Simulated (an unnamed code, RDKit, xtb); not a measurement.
**C4H4FNO2: ranking a sample of isomers**

Which of a sample of isomers of C4H4FNO2 is the most stable in the gas at 298.15 K, and what are its properties? The sample is small against all isomers, and the most stable one of this formula need not be in it.

The funnel: GFN2-xTB relaxations, single points with a density functional, relaxations at r2SCAN-D4/def2-SVP, harmonic vibrations (at GFN2-xTB), and a last energy at a higher level. All values are calculated.

**1. Candidates**

Isomers were taken from a list of plausible structures; this is a sample, not all of them. That gives 13 candidates.

```tsv
label	SMILES	spin
c015	N#CC[C@H](F)OC=O	singlet
c020	O=CNC1=C(F)[C@@H]1O	singlet
c039	OCc1ocnc1F	singlet
c054	FCOc1cocn1	singlet
c253	OCc1ncc(F)o1	singlet
c288	C=N/C(F)=C/C(=O)O	singlet
c312	N#C[C@@]1(CO)O[C@H]1F	singlet
c373	N=C/C(=C\F)C(=O)O	singlet
c643	N#C[C@H](F)COC=O	singlet
c742	COc1conc1F	singlet
c756	O=C(O)/C=N/C=C\F	singlet
c785	N#C[C@@H]1OCO[C@H]1F	singlet
c981	COC(=O)[C@H](F)C#N	singlet
```

Candidates are built by distance geometry, with a force field where one applies, in up to four conformers (letters a to d).

**2. Search with GFN2-xTB**

All 28 starts are relaxed the same way. One of them, c981a (taken from a list of plausible isomers, embedded by distance geometry and MMFF94), in full:

Contents of start.xyz:

```xyz
12
c981a
C     -1.452151     1.764284     0.559678
C      0.733526     1.154857     0.020277
C      2.233999     1.613651     0.083336
C      2.880256     1.222347    -1.144704
F      2.285899     2.979176     0.170587
N      3.456125     0.836989    -2.112004
O     -0.078237     2.139619     0.508247
O      0.391183     0.032972    -0.279817
H     -1.643744     0.925968     1.220986
H     -2.048071     2.628644     0.929245
H     -1.802956     1.519635    -0.490452
H      2.685691     1.193117     0.994950
```

Run with:

```
$ xtb start.xyz --gfn 2 --opt
```

Output (excerpt; [...] marks lines left out):

```text
* xtb version 6.7.1
[...]
          :  # basis functions                  36          :
[...]
          :  # electrons                        44          :
[...]
          :  Hamiltonian                  GFN2-xTB          :
[...]
          :  net charge                          0          :
          :  unpaired electrons                  0          :
[...]
   *** convergence criteria satisfied after 11 iterations ***
[...]
   *** GEOMETRY OPTIMIZATION CONVERGED AFTER 24 ITERATIONS ***
[...]
   *** convergence criteria satisfied after 3 iterations ***
[...]
         ::                     SUMMARY                     ::
         :::::::::::::::::::::::::::::::::::::::::::::::::::::
         :: total energy             -26.337061015190 Eh    ::
         :: gradient norm              0.000790625253 Eh/a0 ::
         :: HOMO-LUMO gap              4.696234296072 eV    ::
         ::.................................................::
         :: SCC energy               -26.612511982653 Eh    ::
         :: -> isotropic ES            0.058438158883 Eh    ::
         :: -> anisotropic ES          0.002363965563 Eh    ::
         :: -> anisotropic XC          0.011167539883 Eh    ::
         :: -> dispersion             -0.007098845143 Eh    ::
         :: repulsion energy           0.275450967463 Eh    ::
         :: add. restraining           0.000000000000 Eh    ::
         :: total charge              -0.000000000000 e     ::
         :::::::::::::::::::::::::::::::::::::::::::::::::::::
[...]
        22        2.0000           -0.4534471             -12.3389 (HOMO)
        23                         -0.2808637              -7.6427 (LUMO)
[...]
     #   Z          covCN         q      C6AA      α(0)
     1   6          3.659     0.023    20.470     6.493
     2   6          2.733     0.363    20.842     7.474
     3   6          3.660     0.130    18.720     6.208
     4   6          1.905     0.120    28.149     8.569
     5   9          0.786    -0.215    11.386     3.986
     6   7          0.911    -0.163    24.531     7.163
     7   8          1.704    -0.218    17.617     5.667
     8   8          0.856    -0.383    21.347     6.195
     9   1          0.924     0.078     2.004     2.214
    10   1          0.925     0.087     1.913     2.163
    11   1          0.924     0.074     2.039     2.233
    12   1          0.923     0.104     1.753     2.070
[...]
     #   Z sym  total        # sym  WBO       # sym  WBO       # sym  WBO
 ---------------------------------------------------------------------------
     1   6      3.908 --    10      0.979     9      0.976    11      0.975
                             7      0.940
     2   6      3.935 --     8      1.760     7      1.190     3      0.893
     3   6      3.915 --     4      1.006     5      0.944    12      0.927
                             2      0.893
     4   6      3.951 --     6      2.882     3      1.006
     5   9      1.034 --     3      0.944
     6   7      3.032 --     4      2.882
     7   8      2.363 --     2      1.190     1      0.940     8      0.192
     8   8      2.071 --     2      1.760     7      0.192
     9   1      0.994 --     1      0.976
    10   1      0.992 --     1      0.979
    11   1      0.994 --     1      0.975
[...]
molecular dipole:
                 x           y           z       tot (Debye)
 q only:       -0.809       0.137       0.357
   full:       -0.872       0.146       0.791       3.016
molecular quadrupole (traceless):
[...]
          | TOTAL ENERGY              -26.337061015190 Eh   |
          | GRADIENT NORM               0.000790625253 Eh/α |
          | HOMO-LUMO GAP               4.696234296072 eV   |
           -------------------------------------------------
[...]
```

**3. The minima found**

28 of the 28 relaxations converged. 28 distinct structures remain, the lowest 22 here:

```tsv
label	start	SMILES after	spin	energy (kcal/mol)
c054b	drawn	FCOc1cocn1	singlet	0.0
c054a	drawn	FCOc1cocn1	singlet	2.5
c253a	drawn	OCc1ncc(F)o1	singlet	6.7
c253b	drawn	OCc1ncc(F)o1	singlet	8.4
c039a	drawn	OCc1ocnc1F	singlet	9.8
c015b	drawn	N#CC[C@H](F)OC=O	singlet	25.8
c015c	drawn	N#CC[C@H](F)OC=O	singlet	26.8
c785a	drawn	N#C[C@@H]1OCO[C@H]1F	singlet	27.1
c015a	drawn	N#CC[C@H](F)OC=O	singlet	27.7
c288a	drawn	C=N/C(F)=C/C(=O)O	singlet	27.7
c288b	drawn	C=N/C(F)=C/C(=O)O	singlet	27.9
c981a	drawn	COC(=O)[C@H](F)C#N	singlet	32.5
c981b	drawn	COC(=O)[C@H](F)C#N	singlet	33.1
c742a	drawn	COc1conc1F	singlet	33.5
c756b	drawn	O=C(O)/C=N/C=C\F	singlet	33.8
c373a	drawn	N=C/C(=C\F)C(=O)O	singlet	33.8
c373b	drawn	N=C/C(=C\F)C(=O)O	singlet	34.1
c756a	drawn	O=C(O)/C=N/C=C\F	singlet	34.1
c643b	drawn	N#C[C@H](F)COC=O	singlet	34.4
c756d	drawn	O=C(O)/C=N/C=C\F	singlet	34.5
c643a	drawn	N#C[C@H](F)COC=O	singlet	34.7
c756c	drawn	O=C(O)/C=N/C=C\F	singlet	35.3
```

**4. Second filter: single points**

A choice of the minima (the low ones first, few conformers of a pattern, up to a cap) and the lowest that fell apart get a single point at r2SCAN-D4/def2-SVP on the tight-binding geometry, and one at HF/STO-3G for comparison. The lowest singlets are also tried as triplets at the same geometry (label ending in t). The first, c054b:

Contents of input.yaml:

```yaml
crystal:
  periodic: [false, false, false]
  atoms:
    - {symbol: C, position_ang: [-1.257453, 1.845889, -0.741909]}
    - {symbol: C, position_ang: [0.753457, 1.077419, 0.123282]}
    - {symbol: C, position_ang: [1.600531, 0.270393, 0.830001]}
    - {symbol: C, position_ang: [2.566342, 2.115973, 0.375851]}
    - {symbol: F, position_ang: [-1.767811, 2.561276, 0.308757]}
    - {symbol: "N", position_ang: [1.393870, 2.249753, -0.156689]}
    - {symbol: O, position_ang: [-0.504626, 0.783445, -0.281531]}
    - {symbol: O, position_ang: [2.760991, 0.949897, 0.982023]}
    - {symbol: H, position_ang: [-2.108841, 1.427803, -1.290063]}
    - {symbol: H, position_ang: [-0.667914, 2.549548, -1.344264]}
    - {symbol: H, position_ang: [1.513305, -0.712643, 1.237229]}
    - {symbol: H, position_ang: [3.348795, 2.847018, 0.360587]}
basis:
  gaussian:
    orbitals: def2-SVP
hamiltonian:
  xc: {name: r2SCAN}
  dispersion: d4
scf:
  lower_state_search: "off"
```

Run with:

```
$ dft run input.yaml --threads 4 --pin off --max-ram 7830MiB --events-out events.jsonl --progress --plain --runs-dir runs
```

Output (excerpt; [...] marks lines left out):

```text
Warning: RAYON_NUM_THREADS=4 ignored (pool sized by the plan → 4); use --threads N
Functional definition: r2SCAN
  name "r2SCAN"
[...]
1470 factors; their error is unknown
[...]
mean field -12497.03484529 eV, -459.2575597701 hartree, gradient 3.2e-6 eV, S^2 0.000000; 0 other end points of the search recorded, 0 dependent functions left out
reference -12497.03485379 eV, -459.2575600825 hartree; 30, 30 occupied and 102, 102 virtual orbitals, 1470 factors
Total energy: -12497.10640789 eV, -459.2601896471 hartree
Checks for a lower state left out: stability, starts, cluster_reference, orbital_swaps, neighbouring_geometries, increment
```

Run time: 1.4 s. Hardware: 4 threads of Arm Neoverse V2, shared host; peak memory 0.17 GiB.

Relative energies in kcal/mol, each column from its lowest structure that stays in one piece:

```tsv
label	SMILES	spin	GFN2-xTB	HF/STO-3G	r2SCAN-D4/def2-SVP
c015b	N#CC[C@H](F)OC=O	singlet	25.8	18.7	0.0
c015c	N#CC[C@H](F)OC=O	singlet	26.8	18.8	0.9
c288a	C=N/C(F)=C/C(=O)O	singlet	27.7	59.9	3.1
c288b	C=N/C(F)=C/C(=O)O	singlet	27.9	60.9	3.6
c054b	FCOc1cocn1	singlet	0.0	14.8	8.5
c253a	OCc1ncc(F)o1	singlet	6.7	16.2	9.6
c039a	OCc1ocnc1F	singlet	9.8	19.5	10.5
c054a	FCOc1cocn1	singlet	2.5	15.8	10.8
c253b	OCc1ncc(F)o1	singlet	8.4	16.8	11.1
c785a	N#C[C@@H]1OCO[C@H]1F	singlet	27.1	0.0	19.8
c288at	C=N/C(F)=C/C(=O)O	triplet	–	–	66.6
c015bt	N#CC[C@H](F)OC=O	triplet	–	–	120.9
```

Measured from c015b, GFN2-xTB misplaces c054b by 34 kcal/mol against r2SCAN-D4/def2-SVP, so minima dropped on its energies alone could hide the lowest isomer.

**5. Third filter: density-functional geometries**

6 candidates are relaxed at r2SCAN-D4/def2-SVP (chosen among the lowest in one piece, one conformer a pattern). The first, c015b:

Contents of input.yaml:

```yaml
crystal:
  periodic: [false, false, false]
  atoms:
    - {symbol: C, position_ang: [1.298441, -1.904930, 1.210730]}
    - {symbol: C, position_ang: [0.095218, -1.566233, 1.929683]}
    - {symbol: C, position_ang: [0.169508, -0.131808, 2.452400]}
    - {symbol: C, position_ang: [0.818217, 1.908207, 1.479866]}
    - {symbol: F, position_ang: [-0.924351, 0.106385, 3.240204]}
    - {symbol: "N", position_ang: [2.255035, -2.161317, 0.643571]}
    - {symbol: O, position_ang: [0.129742, 0.762762, 1.373356]}
    - {symbol: O, position_ang: [1.500497, 2.235681, 2.394877]}
    - {symbol: H, position_ang: [-0.765033, -1.653241, 1.259959]}
    - {symbol: H, position_ang: [-0.034339, -2.247156, 2.774564]}
    - {symbol: H, position_ang: [1.056468, 0.055081, 3.077894]}
    - {symbol: H, position_ang: [0.653010, 2.487718, 0.559929]}
basis:
  gaussian: {orbitals: def2-SVP}
hamiltonian: {xc: {name: r2SCAN}, dispersion: d4}
scf: {lower_state_search: "off"}
relax: {f_tol: 0.006}
```

Run with:

```
$ dft run input.yaml --threads 4 --pin off --max-ram 7830MiB --events-out events.jsonl --progress --plain --runs-dir runs
```

Output (excerpt; [...] marks lines left out):

```text
Warning: RAYON_NUM_THREADS=4 ignored (pool sized by the plan → 4); use --threads N
[...]
[... 2 set-up lines as earlier in the session ...]
[...]
1470 factors; their error is unknown
[...]
mean field -12497.40740902 eV, -459.2712512343 hartree, gradient 2.7e-6 eV, S^2 0.000000; 0 other end points of the search recorded, 0 dependent functions left out
[...]
reference -12497.40741701 eV, -459.2712515282 hartree; 30, 30 occupied and 102, 102 virtual orbitals, 1470 factors
relax step   1: F+E_penalty+E_count = -12497.47573206 eV  Δ(F+E_penalty+E_count) = +0.000e0 eV  max|allowed force component| = 2.269e0 eV/Å  Δτ_max = 0.0000 Å  (21 SCF iters, accepted)
[...]
relax step   4: F+E_penalty+E_count = -12497.54022082 eV  Δ(F+E_penalty+E_count) = -6.991e-3 eV  max|allowed force component| = 1.691e-1 eV/Å  Δτ_max = 0.0409 Å  (23 SCF iters, accepted)
[...]
Atom 3 at     0.794596     1.946755     1.500747 Å, force    -0.003865     0.001010    -0.001024 eV/Å
Atom 4 at    -0.897366     0.140342     3.186353 Å, force    -0.000524    -0.000677     0.000038 eV/Å
Atom 5 at     2.215456    -2.272771     0.557288 Å, force    -0.000654     0.001326     0.001098 eV/Å
Atom 6 at     0.236733     0.715598     1.324560 Å, force     0.003882     0.003450     0.001151 eV/Å
Atom 7 at     1.263570     2.350369     2.522990 Å, force    -0.000751    -0.000893    -0.001533 eV/Å
Atom 8 at    -0.797114    -1.640722     1.323113 Å, force    -0.001656    -0.000541     0.000494 eV/Å
Atom 9 at    -0.012079    -2.233193     2.809140 Å, force     0.000159     0.000300     0.000468 eV/Å
Atom 10 at     1.103820     0.053046     3.076174 Å, force    -0.000699     0.000747    -0.002206 eV/Å
Atom 11 at     0.740355     2.494445     0.537545 Å, force     0.001828    -0.003509     0.003381 eV/Å
Dipole moment:    -0.476954    -0.034002     0.057293 e Å
Checks for a lower state left out: stability, starts, cluster_reference, orbital_swaps, neighbouring_geometries, increment
```

Run time: 22 s. Hardware: 4 threads of Arm Neoverse V2, shared host; peak memory 0.18 GiB.

Energy change by step (eV): 0.0000, -0.0575, -0.0424, -0.0645, -0.0668, -0.0676, -0.0686, -0.0694, -0.0701, -0.0704, -0.0702, -0.0707, -0.0706, -0.0707.

After the run. Bond lengths: C1–C2 1.456 Å, C2–C3 1.522 Å, C3–F5 1.365 Å, C1–N6 1.162 Å, C3–O7 1.407 Å, C4–O7 1.363 Å, C4–O8 1.195 Å, C2–H9 1.103 Å, C2–H10 1.102 Å, C3–H11 1.102 Å, C4–H12 1.109 Å. Some angles: C1–C2–C3 112.5°, C2–C1–N6 178.9°, C2–C3–F5 108.1°, C2–C3–O7 107.6°, F5–C3–O7 108.8°, C3–O7–C4 116.5°, O7–C4–O8 125.2°, C1–C2–H9 109.9°, C1–C2–H10 109.8°, C3–C2–H9 108.0°.

**6. The relaxed candidates**

```tsv
label	spin	r2SCAN-D4/def2-SVP (kcal/mol)	r2SCAN-D4/def2-SVP, relaxed (kcal/mol)	time
c015b	singlet	0.0	0.0	22 s
c288a	singlet	3.1	3.4	11 s
c054b	singlet	8.5	9.0	14 s
c253a	singlet	9.6	10.0	25 s
c039a	singlet	10.5	10.8	16 s
c785a	singlet	19.8	19.9	45 s
```

c015b: Bond lengths: C1–C2 1.456 Å, C2–C3 1.522 Å, C3–F5 1.365 Å, C1–N6 1.162 Å, C3–O7 1.407 Å, C4–O7 1.363 Å, C4–O8 1.195 Å, C2–H9 1.103 Å, C2–H10 1.102 Å, C3–H11 1.102 Å, C4–H12 1.109 Å. Some angles: C1–C2–C3 112.5°, C2–C1–N6 178.9°, C2–C3–F5 108.1°, C2–C3–O7 107.6°, F5–C3–O7 108.8°, C3–O7–C4 116.5°, O7–C4–O8 125.2°, C1–C2–H9 109.9°, C1–C2–H10 109.8°, C3–C2–H9 108.0°.

c288a: Bond lengths: C2–C3 1.354 Å, C3–C4 1.469 Å, C2–F5 1.335 Å, C1–N6 1.280 Å, C2–N6 1.373 Å, C4–O7 1.211 Å, C4–O8 1.355 Å, C1–H9 1.098 Å, C1–H10 1.104 Å, C3–H11 1.090 Å, O8–H12 0.973 Å. Some angles: C2–C3–C4 124.4°, C3–C2–F5 121.0°, C3–C2–N6 121.6°, F5–C2–N6 117.4°, C3–C4–O7 127.1°, C3–C4–O8 110.2°, O7–C4–O8 122.6°, C1–N6–C2 119.6°, C2–C3–H11 116.5°, C4–C3–H11 119.1°.

c054b: Bond lengths: C2–C3 1.368 Å, C1–F5 1.367 Å, C2–N6 1.371 Å, C4–N6 1.299 Å, C1–O7 1.395 Å, C2–O7 1.350 Å, C3–O8 1.371 Å, C4–O8 1.343 Å, C1–H9 1.100 Å, C1–H10 1.101 Å, C3–H11 1.085 Å, C4–H12 1.089 Å. Some angles: C2–C3–O8 106.2°, C3–C2–N6 110.0°, C3–C2–O7 126.5°, N6–C2–O7 123.5°, F5–C1–O7 110.2°, C2–N6–C4 104.1°, N6–C4–O8 114.4°, C1–O7–C2 116.5°, C3–O8–C4 105.2°, C2–C3–H11 135.7°.

c253a: Bond lengths: C1–C2 1.491 Å, C3–C4 1.359 Å, C4–F5 1.305 Å, C2–N6 1.295 Å, C3–N6 1.389 Å, C1–O7 1.395 Å, C2–O8 1.364 Å, C4–O8 1.353 Å, O7–H9 0.972 Å, C1–H10 1.113 Å, C1–H11 1.108 Å, C3–H12 1.087 Å. Some angles: C1–C2–N6 125.9°, C1–C2–O8 120.2°, N6–C2–O8 113.9°, C2–C1–O7 110.3°, C3–C4–F5 134.2°, C3–C4–O8 109.9°, F5–C4–O8 115.9°, C4–C3–N6 107.0°, C2–N6–C3 105.6°, C2–O8–C4 103.6°.

**7. Are they minima? Harmonic frequencies**

The lowest few in one piece go on as finalists (c785a drops out). In this search the thermal terms come from GFN2-xTB at its own nearest minimum. The first, c015b:

Contents of start.xyz:

```xyz
12
c015b
C      1.275453    -1.967537     1.168117
C      0.111521    -1.563449     1.943010
C      0.217467    -0.131734     2.447995
C      0.794596     1.946755     1.500747
F     -0.897366     0.140342     3.186353
N      2.215456    -2.272771     0.557288
O      0.236733     0.715598     1.324560
O      1.263570     2.350369     2.522990
H     -0.797114    -1.640722     1.323113
H     -0.012079    -2.233193     2.809140
H      1.103820     0.053046     3.076174
H      0.740355     2.494445     0.537545
```

Run with:

```
$ xtb start.xyz --gfn 2 --ohess tight
```

Output (excerpt; [...] marks lines left out):

```text
* xtb version 6.7.1
[...]
          :  # basis functions                  36          :
[...]
          :  # electrons                        44          :
[...]
          :  Hamiltonian                  GFN2-xTB          :
[...]
          :  net charge                          0          :
          :  unpaired electrons                  0          :
[...]
   *** convergence criteria satisfied after 11 iterations ***
[...]
   *** GEOMETRY OPTIMIZATION CONVERGED AFTER 16 ITERATIONS ***
[...]
   *** convergence criteria satisfied after 3 iterations ***
[...]
         ::                     SUMMARY                     ::
         :::::::::::::::::::::::::::::::::::::::::::::::::::::
         :: total energy             -26.347669869434 Eh    ::
         :: gradient norm              0.000331077790 Eh/a0 ::
         :: HOMO-LUMO gap              4.871079861134 eV    ::
         ::.................................................::
         :: SCC energy               -26.625354003380 Eh    ::
         :: -> isotropic ES            0.060069653342 Eh    ::
         :: -> anisotropic ES          0.000766329361 Eh    ::
         :: -> anisotropic XC          0.010702607880 Eh    ::
         :: -> dispersion             -0.007176928595 Eh    ::
         :: repulsion energy           0.277684133946 Eh    ::
         :: add. restraining           0.000000000000 Eh    ::
         :: total charge               0.000000000000 e     ::
         :::::::::::::::::::::::::::::::::::::::::::::::::::::
[...]
        22        2.0000           -0.4560890             -12.4108 (HOMO)
        23                         -0.2770802              -7.5397 (LUMO)
[...]
molecular dipole:
                 x           y           z       tot (Debye)
 q only:       -0.516      -0.533      -0.251
   full:       -0.919      -0.419      -0.143       2.592
molecular quadrupole (traceless):
[...]
          | TOTAL ENERGY              -26.347669869443 Eh   |
          | TOTAL ENTHALPY            -26.260584563130 Eh   |
          | TOTAL FREE ENERGY         -26.302955251969 Eh   |
          | GRADIENT NORM               0.000331067815 Eh/α |
[...]
```

**8. Thermal terms of the finalists**

As xtb prints them, at 298.15 K, with its own treatment of low modes:

```tsv
label	SMILES	spin	lowest mode (cm⁻¹)	zero-point (kcal/mol)	G − E (kcal/mol)
c015b	N#CC[C@H](F)OC=O	singlet	35	49.0	28.1
c288a	C=N/C(F)=C/C(=O)O	singlet	33	48.2	27.2
c054b	FCOc1cocn1	singlet	57	50.6	30.6
c253a	OCc1ncc(F)o1	singlet	53	50.2	30.2
c039a	OCc1ocnc1F	singlet	38	50.4	30.3
```

**9. Last filter: a higher level**

Each finalist gets a single point at CCSD(T)/def2-SVP + MP2/def2-TZVPP - MP2/def2-SVP.

c015b, CCSD(T)/def2-SVP:

Contents of input.yaml:

```yaml
basis:
  gaussian:
    orbitals: def2-SVP
crystal:
  periodic: [false, false, false]
  atoms:
    - symbol: C
      position_ang: [1.275453, -1.967537, 1.168117]
    - symbol: C
      position_ang: [0.111521, -1.563449, 1.943010]
    - symbol: C
      position_ang: [0.217467, -0.131734, 2.447995]
    - symbol: C
      position_ang: [0.794596, 1.946755, 1.500747]
    - symbol: F
      position_ang: [-0.897366, 0.140342, 3.186353]
    - symbol: "N"
      position_ang: [2.215456, -2.272771, 0.557288]
    - symbol: O
      position_ang: [0.236733, 0.715598, 1.324560]
    - symbol: O
      position_ang: [1.263570, 2.350369, 2.522990]
    - symbol: H
      position_ang: [-0.797114, -1.640722, 1.323113]
    - symbol: H
      position_ang: [-0.012079, -2.233193, 2.809140]
    - symbol: H
      position_ang: [1.103820, 0.053046, 3.076174]
    - symbol: H
      position_ang: [0.740355, 2.494445, 0.537545]
total_charge: 0
magnetization:
  spin_polarized: false
correlation:
  method: ccsd_t
  frozen_orbitals: {C: 1, H: 0, F: 1, O: 1, "N": 1}
```

Run with:

```
$ dft run input.yaml --threads 4 --pin off --max-ram 7830MiB --events-out events.jsonl --progress --plain --runs-dir runs
```

Output (excerpt; [...] marks lines left out):

```text
Warning: RAYON_NUM_THREADS=4 ignored (pool sized by the plan → 4); use --threads N
Functional definition: HF
  name "HF"
[...]
1318 factors; integrals over basis functions are off by at most 1.1e-3 eV
[...]
mean field -12437.07331813 eV, -457.0540142904 hartree, gradient 1.4e-6 eV, S^2 0.000000; 0 other end points of the search recorded, 0 dependent functions left out
8 core orbitals not correlated: weight in the atoms' cores, before any rotation towards them, 1.000 or more for the frozen orbitals, at most 0.000 for the correlated occupied ones
reference -12437.07331813 eV, -457.0540142904 hartree; 22, 22 occupied and 102, 102 virtual orbitals, 1318 factors
second order -33.20624283 eV of doubles, -0.00000000 eV of singles
cycle   1  -32.95108545 eV  change    2.6e-1 eV  update   1.5e-1
[...]
cycle   9  -34.13168051 eV  change   -1.6e-5 eV  update   2.8e-5
perturbative correction -1.12551481 eV, -0.0413619065 hartree
Total energy: -12472.33051346 eV, -458.3496923203 hartree
```

Wall time 21 s (4 threads of Arm Neoverse V2, shared host); peak memory 1.1 GiB.

[end of part 1 of 2]
